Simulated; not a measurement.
**SnSeS (1T monolayer (Janus) type, one sheet): testing the settings of Wannier runs**

Which of these Wannier inputs for SnSeS (1T monolayer (Janus) type, one sheet) end well? Each is run as it stands.

Program: an electronic-structure code. Level of theory: plane waves, PAW; the settings change from run to run, as each input shows. These are calculated values, not measurements.

**1. The structure to begin with**

It takes space group P3m1 (No. 156, trigonal). The conventional cell has a = 3.754 Å, b = 3.754 Å, c = 29.876 Å, α = 90.00°, β = 90.00°, γ = 120.00°. Sn (site symmetry 3m) has 3 S at 2.60 Å and 3 Se at 2.69 Å as nearest neighbours. S (site symmetry 3m) has 3 Sn at 2.60 Å as nearest neighbours. Se (site symmetry 3m) has 3 Sn at 2.69 Å as nearest neighbours.

As a file:

```
Sn S Se
1.0
     3.75362    0.00000    0.00000
    -1.87681    3.25073    0.00000
     0.00000    0.00000   29.87648
Sn S Se
1 1 1
Cartesian
  0.0000 0.0000 9.0509
  0.0000 2.1672 10.4917
  1.8768 1.0836 7.4573
```

The cell was relaxed beforehand with r2SCAN; those runs aren't shown. The cell holds one sheet and vacuum, and is periodic in the plane alone; ε, where given, is a mean over the whole height of the cell, so ε₂ and ε₁ − 1 scale inversely with that height and aren't the sheet's own values. No run includes spin-orbit coupling, which matters for Sn.

**2. Run 1**

Input file input.yaml:

```yaml
crystal:
  lattice:
    - [3.7536165492, 0.0, 0.0]
    - [-1.8768082746, 3.2507272877, 0.0]
    - [0.0, 0.0, 29.876475856]
  atoms:
    - { symbol: Sn, position: [0.0, 0.0, 0.3029443765] }
    - { symbol: S, position: [0.3333333333, 0.6666666667, 0.3511709074] }
    - { symbol: Se, position: [0.6666666667, 0.3333333333, 0.2496057618] }
  periodic: [true, true, false]
kpoints:
  mp_grid: { grid: [6, 6, 1] }
  band_path:
    path:
      - [0, 0, 0]
      - [0.5, 0, 0]
      - [0.3333333333333, 0.3333333333333, 0]
      - [0, 0, 0]
    npoints: 10
hamiltonian:
  xc: pbe
scf:
  occupations: { method: fixed }
  n_extra_bands: 6
output:
  forces: false
  stress: false
  eigenvalues: true
  wannier:
    kmesh: [6, 6, 1]
    projections: [{ species: S, l: p, shell: 3 }, { species: Se, l: p, shell: 4 }]
    minimise: true
    write_hr: true
    conv_tol: 1.0e-08
    max_iter: 3
```

The log of the run:

```text
Error: invalid value for `output.wannier.max_iter`: must be ≥ 5; got 3
```

Wall time 0.07 s (2 threads of AMD EPYC 7R13 (Zen 3), shared host); peak memory 0.19 GiB.

Refused before any calculation. The last message names the cause.

**3. Run 2**

input.yaml, as its differences from that of step 2:

```diff
@@ -30,3 +30,3 @@
     kmesh: [6, 6, 1]
-    projections: [{ species: S, l: p, shell: 3 }, { species: Se, l: p, shell: 4 }]
+    projections: [{ species: Si, l: p }]
     minimise: true
@@ -34,2 +34,2 @@
     conv_tol: 1.0e-08
-    max_iter: 3
+    max_iter: 1000
```

The log of the run:

```text
Error: inconsistent input (output.wannier.projections[].species, crystal.atoms): output.wannier: Si is not a species of this cell
```

Run time: 0.06 s. Hardware: 2 threads of AMD EPYC 7R13 (Zen 3), shared host; peak memory 0.19 GiB.

Diagnosis: The program refused the input. The projections name an element that isn't in the cell. Fix: name an element of the cell.

**4. How the runs ended**

```tsv
run	settings	ended	fault	time
1	PBE, 6 functions, 6×6×1	refused	see the message	0.07 s
2	PBE, 0 functions, 6×6×1	refused	the projections name an element that isn't in the cell	0.06 s
```

In words: 2 refused. No run passed without a fault or warning, so no result is quoted.
